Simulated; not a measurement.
# CaCd3F8: the cell at several levels of theory, part 3 of 3

The system is CaCd3F8 built on the fluorite host prototype, a generated structure that needn't be the ground state.

Plane waves.

## 4. Relaxing with PBEsol

It starts from the cell of step 2.

File input.yaml:

```yaml
crystal:
  lattice:
    - [3.8845493011, -5.4900157101, 0.0]
    - [3.8845493011, 5.4900157101, 0.0]
    - [0.0, 0.0, 3.8797900985]
  atoms:
    - { symbol: Ca, position: [0.0, 0.0, 0.0] }
    - { symbol: F, position: [0.3750855617, 0.6249144383, 0.5] }
    - { symbol: F, position: [0.1249920771, 0.8750079229, 0.5] }
    - { symbol: Cd, position: [0.5, 0.0, 0.5] }
    - { symbol: F, position: [0.8746991068, 0.6249436541, 0.0] }
    - { symbol: F, position: [0.6249436541, 0.8746991068, 0.0] }
    - { symbol: Cd, position: [0.0, 0.5, 0.5] }
    - { symbol: F, position: [0.3750563459, 0.1253008932, 0.0] }
    - { symbol: F, position: [0.1253008932, 0.3750563459, 0.0] }
    - { symbol: Cd, position: [0.5, 0.5, 0.0] }
    - { symbol: F, position: [0.8750079229, 0.1249920771, 0.5] }
    - { symbol: F, position: [0.6249144383, 0.3750855617, 0.5] }
kpoints:
  mp_grid: { grid: [4, 4, 6] }
hamiltonian:
  xc: pbesol
scf:
  occupations: { method: fermi_dirac, width: 0.02 }
relax:
  f_tol: 0.005
  cell: {}
```

What it wrote:

```text
Engine: dft, x86_64-unknown-linux-gnu
Pseudopotentials: kind: paw
Pseudopotential: Ca, paw, valence charge 10, recommended cutoff 420 eV (normal), Ca.paw
Pseudopotential: F, paw, valence charge 7, recommended cutoff 420 eV (normal), F.paw
Pseudopotential: Cd, paw, valence charge 20, recommended cutoff 420 eV (normal), Cd.paw
Functional definition: PBEsol
  exchange = pbesol_x
  correlation = pbesol_c
Crystal: 12 atoms, lattice volume = 165.483 Å³
Basis set: ecut = 420 eV, 3251 PW (Γ), exchange–correlation on 90×90×54 points (8 copies of the dense FFT grid, shifted against one another)
Bands: 76, of which v1, the nominal top of the filled ones, is band 63 counted from 1 (62 counted from 0)
Symmetry: 8 space group operations
Space group: Cmmm (ITA 65), of the structure as read, at distance tolerance 5.5e-5 Å
k-points: 28 of 96
Non-local potential: Ca, projectors of the file, l = 0: 3, l = 1: 2, l = 2: 2
Non-local potential: F, projectors of the file, l = 0: 2, l = 1: 2, l = 2: 1
Non-local potential: Cd, projectors of the file, l = 0: 3, l = 1: 2, l = 2: 2, l = 3: 1
PAW form: soft (Blöchl's): semilocal exchange-correlation on the pseudo side does not see the compensation charge
PAW frozen core: Ca, regenerated for the run's functional, and the local potential with it (the file was generated under x = pbe(κ = 0.804, μ = 0.2195149727645171), c = pbe(β = 0.06672455060314922))
PAW frozen core: F, regenerated for the run's functional, and the local potential with it (the file was generated under x = pbe(κ = 0.804, μ = 0.2195149727645171), c = pbe(β = 0.06672455060314922))
PAW frozen core: Cd, regenerated for the run's functional, and the local potential with it (the file was generated under x = pbe(κ = 0.804, μ = 0.2195149727645171), c = pbe(β = 0.06672455060314922))
PAW one-centre angular grid: Ca, 110 points (default); XC on 64 Gauss nodes
PAW one-centre angular grid: F, 110 points (default); XC on 64 Gauss nodes
PAW one-centre angular grid: Cd, 590 points (default); XC on 64 Gauss nodes
Initial density: superposition of atomic densities (neutral atoms: chi_scale 0, normalization atom), corrected by the library's trained network
Initial wavefunctions: pseudopotential atomic-orbital guess
Functional: x = pbesol(κ = 0.804, μ = 0.12345679012345678), c = pbesol(β = 0.046)
SCF iter   1: F=—  HF=-32758.408890 eV  |F-HF|=—  |Δ(HF+E_count)|=         —  Δρ=1.62e-2  dr2=2.83e-1  ethr=1.77e-3  ⟨swp⟩=8.0  Hψ=8756  notcnv=0  defer=11
preconditioner: auto → Resta (q_TF=auto, 2.607 Å⁻¹)  ε∞=4.5  [insulator: Δε(μ)=3.142 eV  Ē_g=15.340 eV  σ=0.020 eV  W_gap=1.00  n_scr=56 (ndim 8)  ℏωp=28.9 eV  f_vac=0.143  D(μ)=0.00/eV (n_scr^D=0)  ε∞_Penn≈4.5]
SCF iter   2: F=—  HF=-32758.329869 eV  |F-HF|=—  |Δ(HF+E_count)|=   7.90e-2  Δρ=3.03e-3  dr2=6.49e-3  ethr=2.24e-4  ⟨swp⟩=2.1  Hψ=3903  notcnv=0  defer=224
SCF iter   3: F=—  HF=-32758.330076 eV  |F-HF|=—  |Δ(HF+E_count)|=   2.07e-4  Δρ=1.18e-3  dr2=1.53e-3  ethr=5.15e-6  ⟨swp⟩=3.0  Hψ=3467  notcnv=0  defer=224
SCF iter   4: F=—  HF=-32758.329090 eV  |F-HF|=—  |Δ(HF+E_count)|=   9.86e-4  Δρ=3.77e-4  dr2=2.04e-4  ethr=1.22e-6  ⟨swp⟩=2.0  Hψ=3466  notcnv=0  defer=224
SCF iter   5: F=—  HF=-32758.329092 eV  |F-HF|=—  |Δ(HF+E_count)|=   2.12e-6  Δρ=7.93e-5  dr2=1.34e-5  ethr=1.62e-7  ⟨swp⟩=2.9  Hψ=3937  notcnv=0  defer=224
SCF iter   6: F=—  HF=-32758.330854 eV  |F-HF|=—  |Δ(HF+E_count)|=   1.76e-3  Δρ=7.54e-5  dr2=6.58e-6  ethr=1.06e-8  ⟨swp⟩=2.0  Hψ=3556  notcnv=0  defer=224
SCF iter   7: F=—  HF=-32758.330856 eV  |F-HF|=—  |Δ(HF+E_count)|=   1.86e-6  Δρ=1.94e-5  dr2=6.23e-7  ethr=5.22e-9  ⟨swp⟩=2.0  Hψ=3262  notcnv=0  defer=224
SCF iter   8: F=-32758.330858 eV  HF=-32758.330858 eV  |F-HF|=9.52e-8  |Δ(HF+E_count)|=   1.92e-6  Δρ=5.66e-6  dr2=4.15e-8  ethr=7.94e-11  ⟨swp⟩=4.2  Hψ=7073  notcnv=0
SCF 1 converged in 8 iterations: F = -32758.330858 eV  dr2 = 4.15e-8
relax step   1: F+E_penalty+E_count = -32758.33085829 eV  Δ(F+E_penalty+E_count) = +0.000e0 eV  max|allowed force component| = 4.946e-2 eV/Å  Δτ_max = 0.0000 Å  P = -4.774 GPa  Ω = 165.483 Å³  (8 SCF iters, dr2 threshold 1.00e-7 eV, accepted)
Crystal: 12 atoms, lattice volume = 156.862 Å³
Basis set: ecut = 420 eV, 3079 PW (Γ), exchange–correlation on 90×90×54 points (8 copies of the dense FFT grid, shifted against one another)
Initial density: handed on by an earlier stage of this run
Initial wavefunctions: those handed on with the density
iter 1 solved again at ethr=7.69e-5 eV; its pass at ethr=3.10e-3 eV (dr2=9.69e-2 eV) is discarded
SCF iter   1: F=—  HF=-32758.526234 eV  |F-HF|=—  |Δ(HF+E_count)|=         —  Δρ=6.47e-3  dr2=9.55e-2  ethr=7.69e-5  ⟨swp⟩=1.4  Hψ=8637  notcnv=0
preconditioner: auto → Resta (q_TF=auto, 2.630 Å⁻¹)  ε∞=4.6  [insulator: Δε(μ)=3.445 eV  Ē_g=15.730 eV  σ=0.020 eV  W_gap=1.00  n_scr=56 (ndim 8)  ℏωp=29.6 eV  f_vac=0.121  D(μ)=0.00/eV (n_scr^D=0)  ε∞_Penn≈4.6]
SCF iter   2: F=—  HF=-32758.496981 eV  |F-HF|=—  |Δ(HF+E_count)|=   2.93e-2  Δρ=3.40e-3  dr2=1.79e-2  ethr=7.58e-5  ⟨swp⟩=2.1  Hψ=3469  notcnv=0
SCF iter   3: F=—  HF=-32758.489408 eV  |F-HF|=—  |Δ(HF+E_count)|=   7.57e-3  Δρ=1.36e-3  dr2=4.19e-3  ethr=1.42e-5  ⟨swp⟩=3.0  Hψ=3924  notcnv=0  defer=252
SCF iter   4: F=—  HF=-32758.489667 eV  |F-HF|=—  |Δ(HF+E_count)|=   2.59e-4  Δρ=4.50e-4  dr2=3.72e-4  ethr=3.33e-6  ⟨swp⟩=2.1  Hψ=3137  notcnv=0  defer=252
SCF iter   5: F=—  HF=-32758.490164 eV  |F-HF|=—  |Δ(HF+E_count)|=   4.97e-4  Δρ=1.95e-4  dr2=6.50e-5  ethr=2.95e-7  ⟨swp⟩=2.0  Hψ=3398  notcnv=0  defer=252
SCF iter   6: F=—  HF=-32758.490261 eV  |F-HF|=—  |Δ(HF+E_count)|=   9.72e-5  Δρ=1.57e-4  dr2=2.41e-5  ethr=5.16e-8  ⟨swp⟩=2.0  Hψ=3276  notcnv=0  defer=252
SCF iter   7: F=—  HF=-32758.490268 eV  |F-HF|=—  |Δ(HF+E_count)|=   7.16e-6  Δρ=4.03e-5  dr2=2.05e-6  ethr=1.91e-8  ⟨swp⟩=2.0  Hψ=3276  notcnv=0  defer=252
SCF iter   8: F=-32758.490274 eV  HF=-32758.490274 eV  |F-HF|=4.50e-7  |Δ(HF+E_count)|=   5.99e-6  Δρ=9.75e-6  dr2=1.24e-7  ethr=9.52e-10  ⟨swp⟩=4.0  Hψ=6735  notcnv=0
SCF 2 converged in 8 iterations: F = -32758.490274 eV  dr2 = 1.24e-7
relax step   2: F+E_penalty+E_count = -32758.49027438 eV  Δ(F+E_penalty+E_count) = -1.594e-1 eV  max|allowed force component| = 4.181e-2 eV/Å  Δτ_max = 0.0073 Å  P = +0.445 GPa  Ω = 156.862 Å³  energy of the carried Pulay correction = +3.625e-2 eV  (8 SCF iters, dr2 threshold 1.20e-6 eV, accepted)
Crystal: 12 atoms, lattice volume = 157.539 Å³
iter 1 solved again at ethr=8.46e-7 eV; its pass at ethr=3.10e-3 eV (dr2=1.07e-3 eV) is discarded
SCF iter   1: F=—  HF=-32758.487292 eV  |F-HF|=—  |Δ(HF+E_count)|=         —  Δρ=8.10e-4  dr2=9.22e-4  ethr=8.46e-7  ⟨swp⟩=2.1  Hψ=8731  notcnv=0
preconditioner: auto → Resta (q_TF=auto, 2.629 Å⁻¹)  ε∞=4.5  [insulator: Δε(μ)=3.514 eV  Ē_g=15.754 eV  σ=0.020 eV  W_gap=1.00  n_scr=56 (ndim 8)  ℏωp=29.6 eV  f_vac=0.128  D(μ)=0.00/eV (n_scr^D=0)  ε∞_Penn≈4.5]
SCF iter   2: F=—  HF=-32758.488252 eV  |F-HF|=—  |Δ(HF+E_count)|=   9.60e-4  Δρ=3.96e-4  dr2=1.94e-4  ethr=7.32e-7  ⟨swp⟩=2.0  Hψ=2986  notcnv=0
SCF iter   3: F=—  HF=-32758.488622 eV  |F-HF|=—  |Δ(HF+E_count)|=   3.70e-4  Δρ=1.21e-4  dr2=2.64e-5  ethr=1.54e-7  ⟨swp⟩=2.1  Hψ=3214  notcnv=0
SCF iter   4: F=—  HF=-32758.488617 eV  |F-HF|=—  |Δ(HF+E_count)|=   5.50e-6  Δρ=4.87e-5  dr2=3.42e-6  ethr=2.10e-8  ⟨swp⟩=2.0  Hψ=2825  notcnv=0
SCF iter   5: F=-32758.488618 eV  HF=-32758.488617 eV  |F-HF|=6.12e-7  |Δ(HF+E_count)|=   7.04e-7  Δρ=1.72e-5  dr2=4.43e-7  ethr=4.04e-10  ⟨swp⟩=2.0  Hψ=7217  notcnv=0
SCF 3 converged in 5 iterations: F = -32758.488618 eV  dr2 = 4.43e-7
relax step   3: F+E_penalty+E_count = -32758.48861783 eV  Δ(F+E_penalty+E_count) = +1.657e-3 eV  max|allowed force component| = 6.493e-3 eV/Å  Δτ_max = 0.0050 Å  P = -0.034 GPa  Ω = 157.539 Å³  energy of the carried Pulay correction = +3.334e-2 eV  (5 SCF iters, dr2 threshold 5.09e-7 eV, accepted)
[... 10 lines left out ...]
relax step   4: F+E_penalty+E_count = -32758.48881976 eV  Δ(F+E_penalty+E_count) = -2.019e-4 eV  max|allowed force component| = 1.138e-3 eV/Å  Δτ_max = 0.0008 Å  P = -0.003 GPa  Ω = 157.497 Å³  energy of the carried Pulay correction = +3.352e-2 eV  (6 SCF iters, dr2 threshold 2.63e-9 eV, accepted)
[... 10 lines left out ...]
relax step   5: F+E_penalty+E_count = -32758.46381198 eV  Δ(F+E_penalty+E_count) = +2.501e-2 eV  max|allowed force component| = 1.221e-3 eV/Å  Δτ_max = 0.0000 Å  P = -0.332 GPa  Ω = 157.497 Å³  stress off target by 3.38e-1 GPa  SCF on the basis re-selected at this cell (its energy is not comparable with the rows above)  (7 SCF iters)
[... 11 lines left out ...]
relax step   6: F+E_penalty+E_count = -32758.46637503 eV  Δ(F+E_penalty+E_count) = -2.563e-3 eV  max|allowed force component| = 3.912e-4 eV/Å  Δτ_max = 0.0003 Å  P = -0.007 GPa  Ω = 157.016 Å³  energy of the carried Pulay correction = +2.052e-3 eV  (6 SCF iters, dr2 threshold 2.85e-7 eV, accepted)
iter 1 solved again at ethr=1.64e-7 eV; its pass at ethr=3.10e-3 eV (dr2=2.07e-4 eV) is discarded
SCF iter   1: F=—  HF=-32758.464309 eV  |F-HF|=—  |Δ(HF+E_count)|=         —  Δρ=3.78e-5  dr2=5.77e-7  ethr=1.64e-7  ⟨swp⟩=3.2  Hψ=16543  notcnv=0
preconditioner: auto → Resta (q_TF=auto, 2.630 Å⁻¹)  ε∞=4.5  [insulator: Δε(μ)=3.521 eV  Ē_g=15.774 eV  σ=0.020 eV  W_gap=1.00  n_scr=56 (ndim 8)  ℏωp=29.6 eV  f_vac=0.126  D(μ)=0.00/eV (n_scr^D=0)  ε∞_Penn≈4.5]
SCF iter   2: F=—  HF=-32758.464636 eV  |F-HF|=—  |Δ(HF+E_count)|=   3.28e-4  Δρ=1.67e-5  dr2=2.06e-7  ethr=4.58e-10  ⟨swp⟩=2.1  Hψ=3841  notcnv=0
SCF iter   3: F=—  HF=-32758.464636 eV  |F-HF|=—  |Δ(HF+E_count)|=   2.03e-8  Δρ=8.87e-6  dr2=4.02e-8  ethr=1.64e-10  ⟨swp⟩=2.0  Hψ=2707  notcnv=0
SCF iter   4: F=—  HF=-32758.464636 eV  |F-HF|=—  |Δ(HF+E_count)|=   5.34e-8  Δρ=2.57e-6  dr2=6.36e-9  ethr=3.19e-11  ⟨swp⟩=2.0  Hψ=3164  notcnv=0
SCF iter   5: F=—  HF=-32758.464636 eV  |F-HF|=—  |Δ(HF+E_count)|=   4.88e-9  Δρ=1.16e-6  dr2=1.74e-9  ethr=5.05e-12  ⟨swp⟩=2.0  Hψ=3453  notcnv=0
SCF iter   6: F=—  HF=-32758.464636 eV  |F-HF|=—  |Δ(HF+E_count)|=   3.44e-9  Δρ=4.14e-7  dr2=3.04e-10  ethr=1.38e-12  ⟨swp⟩=2.0  Hψ=3477  notcnv=0
SCF iter   7: F=-32758.464636 eV  HF=-32758.464636 eV  |F-HF|=3.64e-12  |Δ(HF+E_count)|=  9.02e-10  Δρ=2.08e-7  dr2=3.50e-11  ethr=1.00e-12  ⟨swp⟩=4.2  Hψ=7138  notcnv=0
SCF 7 converged in 7 iterations: F = -32758.464636 eV  dr2 = 3.50e-11
relax step   7: F+E_penalty+E_count = -32758.46463638 eV  Δ(F+E_penalty+E_count) = +1.739e-3 eV  max|allowed force component| = 3.953e-4 eV/Å  Δτ_max = 0.0000 Å  P = -0.022 GPa  Ω = 157.016 Å³  stress off target by 2.71e-2 GPa  SCF on the basis re-selected at this cell (its energy is not comparable with the rows above)  (7 SCF iters)
basis re-selected at this cell: Δ(F+E_penalty+E_count) = +1.739e-3 eV, ΔP = -0.015 GPa vs the last step (what re-selecting the basis moved, of the pressure what is left beyond the Pulay correction that the steps carried, after the strain that the cell walked since its last selection, with what the two solves' SCF thresholds leave and, on support functions, any second-order correction that the steps lacked; it is no measure of the basis error at this ecutwfc). This SCF's stress stands 2.71e-2 GPa from its target on what of the cell is left free (relax.cell.stress_tol is 5.00e-2 GPa) and its largest allowed force component is 3.95e-4 eV/Å (relax.f_tol is 5.00e-3 eV/Å): within both
SCF converged after 7 iterations
Free energy (F): -32758.464636 eV
Harris-Foulkes:  -32758.464636 eV  (|F-HF|=3.64e-12)
Internal energy: -32758.464636 eV  (E = F + TS)
E sigma→0 (E₀):  -32758.464636 eV
Fermi energy:    7.465385 eV
--- Per-component energies (eV) ---
  E_band       = -1652.906562
  E_kinetic    = 3443.143738
  E_local      = -15000.006561  (includes V_loc(G=0)·N_el)
  E_nonlocal   = 775.939510
  E_hartree    = 6497.719665
  E_xc         = -1288.087160
  E_vxc        = -1640.653321  (∫ρ·V_xc dr)
  E_paw        = -14437.905125  (= ΣΔE_a)
  E_vpaw       = -2226.785215  (= ΣTr[D̂ρ^β])
  E_aug_tail   = 0.016238  (compensation charges beyond the density's cutoff)
  E_ewald      = -12750.769156
  E_core_change = 1.484215  (= ΣΔE_core)
  E_smearing   = -0.000000  (= −TS)
  E_closure    = -0.000000  (closes the sum)
  Σ components = -32758.464636   (vs F -32758.464636, Δ=0.00e0)
--- Forces (eV/Å), atoms counted from 1 ---
  atom   1  Ca     0.00000000     0.00000000    -0.00000000
  atom   2  F     -0.00000000    -0.00019512    -0.00000000
  atom   3  F      0.00000000     0.00039529    -0.00000000
  atom   4  Cd    -0.00000000     0.00000000    -0.00000000
  atom   5  F      0.00037290    -0.00019957    -0.00000000
  atom   6  F      0.00037290     0.00019957    -0.00000000
  atom   7  Cd    -0.00000000     0.00000000    -0.00000000
  atom   8  F     -0.00037290    -0.00019957     0.00000000
  atom   9  F     -0.00037290     0.00019957     0.00000000
  atom  10  Cd     0.00000000     0.00000000    -0.00000000
  atom  11  F     -0.00000000    -0.00039529     0.00000000
  atom  12  F      0.00000000     0.00019512     0.00000000
  max |Σ_I F_I| component: 2.71e-20 eV/Å
--- Stress (GPa, compression-positive) ---
       -0.020295       0.000000       0.000000
        0.000000      -0.019138      -0.000000
        0.000000      -0.000000      -0.027077
  P = ⅓ Tr σ = -0.0222 GPa (-0.222 kbar)
--- Band table (eV; the first three rows and the last of 28) ---
  k-point 0: bands = ["-92.5854", "-92.5853", "-92.5632", "-53.7257", "-53.7254", "-53.7205", "-53.7196", "-53.7196", "-53.7193", "-53.7026", "-53.6992", "-53.6971", "-30.3237", "-14.9157", "-14.6950", "-14.5275", "-14.4207", "-14.3962", "-14.3789", "-14.2201", "-13.8550", "-11.4440", "-11.2321", "-11.1034", "0.1761", "0.2064", "0.2206", "0.4614", "0.4752", "0.5714", "0.7723", "0.9190", "1.2513", "1.3014", "1.3278", "1.3537", "1.3925", "1.4114", "1.5784", "2.4657", "2.8407", "2.8548", "2.8598", "3.4600", "3.4754", "3.5379", "3.8301", "3.9510", "3.9739", "4.0240", "4.1222", "4.3274", "4.4546", "4.8027", "4.8142", "4.8229", "5.1946", "5.2014", "5.2050", "5.2524", "5.2749", "5.5538", "5.5740", "9.2231", "12.7019", "13.1206", "14.3745", "14.7377", "14.9372", "14.9423", "15.7165", "15.9673", "16.2624", "16.5493", "17.8611", "18.3717"]
  k-point 1: bands = ["-92.5854", "-92.5853", "-92.5632", "-53.7256", "-53.7254", "-53.7204", "-53.7200", "-53.7199", "-53.7193", "-53.7026", "-53.6996", "-53.6971", "-30.3201", "-14.8772", "-14.6342", "-14.5300", "-14.4280", "-14.4052", "-14.3875", "-14.2802", "-13.9064", "-11.3389", "-11.2306", "-11.1651", "0.2844", "0.2926", "0.3429", "0.5555", "0.5824", "0.6452", "0.8157", "0.9344", "1.2154", "1.2660", "1.2782", "1.3249", "1.3292", "1.3315", "1.4920", "2.2482", "2.5228", "3.0171", "3.1021", "3.1534", "3.4084", "3.5024", "3.8728", "3.9443", "3.9689", "4.1311", "4.1981", "4.3314", "4.5528", "4.5957", "4.7243", "4.7330", "5.0826", "5.2160", "5.2352", "5.2465", "5.3259", "5.4137", "5.5036", "9.8164", "12.8751", "13.2312", "14.4719", "14.5827", "14.9445", "15.5502", "15.9096", "15.9684", "16.1637", "16.7610", "17.1865", "17.7436"]
  k-point 2: bands = ["-92.5853", "-92.5853", "-92.5632", "-53.7256", "-53.7253", "-53.7206", "-53.7205", "-53.7204", "-53.7193", "-53.7026", "-53.7002", "-53.6971", "-30.3130", "-14.8054", "-14.5351", "-14.5286", "-14.4744", "-14.3751", "-14.3741", "-14.3687", "-14.0460", "-11.2902", "-11.2275", "-11.1459", "0.4404", "0.4644", "0.6818", "0.7270", "0.7443", "0.8010", "0.9289", "1.0477", "1.1059", "1.1394", "1.1784", "1.2291", "1.2798", "1.2907", "1.3903", "2.0768", "2.2275", "2.7508", "2.9097", "3.3059", "3.4733", "3.4796", "3.7081", "3.7326", "3.8415", "4.1126", "4.1408", "4.2857", "4.4786", "4.4832", "4.5402", "4.7811", "4.9168", "5.1685", "5.2389", "5.3457", "5.3580", "5.3664", "5.5684", "11.1326", "13.2821", "13.3148", "14.2985", "14.6468", "15.2294", "15.6192", "15.8630", "16.3972", "16.5441", "16.6011", "16.8391", "17.5637"]
  k-point 27: bands = ["-92.5853", "-92.5853", "-92.5632", "-53.7256", "-53.7252", "-53.7210", "-53.7209", "-53.7204", "-53.7192", "-53.7026", "-53.7005", "-53.6970", "-30.3094", "-14.7465", "-14.6570", "-14.4420", "-14.4257", "-14.4226", "-14.3874", "-14.2220", "-14.2186", "-11.3594", "-11.2407", "-11.0477", "0.3657", "0.4592", "0.5125", "0.6188", "0.6664", "0.6910", "1.0431", "1.1832", "1.2392", "1.3766", "1.3797", "1.4102", "1.4546", "1.4669", "1.5834", "2.3102", "2.6204", "2.6933", "2.8485", "2.8583", "2.8607", "2.9973", "3.4926", "3.5408", "3.6836", "3.8292", "3.9999", "4.1537", "4.1544", "4.5517", "4.5535", "5.0161", "5.1860", "5.1937", "5.2178", "5.4744", "5.5180", "5.5639", "5.6103", "12.7014", "13.0725", "13.2222", "14.4610", "14.7677", "14.8004", "14.8374", "15.6859", "15.8058", "16.0102", "16.0451", "16.2600", "17.8941"]
--- Relaxed structure (5 steps of the walk, 5 accepted, 2 SCFs on fresh bases) ---
  F+E_penalty+E_count = -32758.46463638 eV   max|allowed force component| = 3.953e-4 eV/Å   (the final SCF, on the basis selected at the relaxed cell)
  cell:  # Å, volume = 157.0163 Å³
    - [3.81777730380982, -5.394623770404961, 0.0]
    - [3.81777730380982, 5.394623770404961, 0.0]
    - [0.0, 0.0, 3.8119125890441903]
  atoms:
    - { symbol: Ca, position: [-2.9715683521381236e-20, -7.498489464864127e-21, 0.0] }
    - { symbol: F, position: [0.37509042415188376, 0.6249095758481162, 0.5000000000000001] }
    - { symbol: F, position: [0.1252511065128038, 0.8747488934871962, 0.5000000000000001] }
    - { symbol: Cd, position: [0.5, 0.0, 0.5000000000000001] }
    - { symbol: F, position: [0.8745205631464759, 0.6245713991002104, 0.0] }
    - { symbol: F, position: [0.6245713991002104, 0.8745205631464759, 0.0] }
    - { symbol: Cd, position: [0.0, 0.5, 0.5000000000000001] }
    - { symbol: F, position: [0.37542860089978947, 0.1254794368535241, 0.0] }
    - { symbol: F, position: [0.1254794368535241, 0.37542860089978947, 0.0] }
    - { symbol: Cd, position: [0.5, 0.5, 0.0] }
    - { symbol: F, position: [0.8747488934871962, 0.1252511065128038, 0.5000000000000001] }
    - { symbol: F, position: [0.6249095758481162, 0.37509042415188376, 0.5000000000000001] }
```

It took 18 s on 1 × NVIDIA H100 80GB HBM3 with 2 threads of AMD EPYC 7R13 (Zen 3), shared host; peak host memory 1.1 GiB.

The steps:

```
step  energy change (meV/atom)  largest force (eV/Å)  pressure (GPa)  volume (Å³/atom)
   1                       0.0                0.0495           -4.77            13.790
   2                     -13.3                0.0418            0.44            13.072
   3                     -13.1                0.0065           -0.03            13.128
   4                     -13.2                0.0011            0.00            13.125
   5                     -11.1                0.0012           -0.33            13.125
   6                     -11.3                0.0004           -0.01            13.085
   7                     -11.1                0.0004           -0.02            13.085
```

Steps 5, 7 solve the same cell on a plane-wave basis chosen anew, so the energy can jump there without a move.

The table lists every geometry solved, with passes on a fresh basis, whose energies don't compare exactly with the rows above.

```
                       before   after   change
                a (Å)   7.769   7.636  -1.72 %
                b (Å)  10.980  10.789  -1.74 %
                c (Å)   3.880   3.812  -1.75 %
     volume (Å³/atom)  13.790  13.085  -5.12 %
shortest distance (Å)   2.376   2.334  -1.75 %
          space group    Cmmm    Cmmm     same
```

## 5. All levels compared

The summary covers parts 1 to 3.

```
 level  a (Å)   b (Å)  c (Å)  volume (Å³/atom)  space group  SCF geometries
   PBE  7.769  10.980  3.880            13.790         Cmmm              10
r2SCAN  7.643  10.804  3.817            13.134         Cmmm               5
PBEsol  7.636  10.789  3.812            13.085         Cmmm               7
```

**Reading.** From the start to the first minimum the volume moved by +20.8 %. The volume runs from PBEsol (least) to PBE (most), a spread of 5.4 %, or 1.8 % in length if all axes shared it alike.
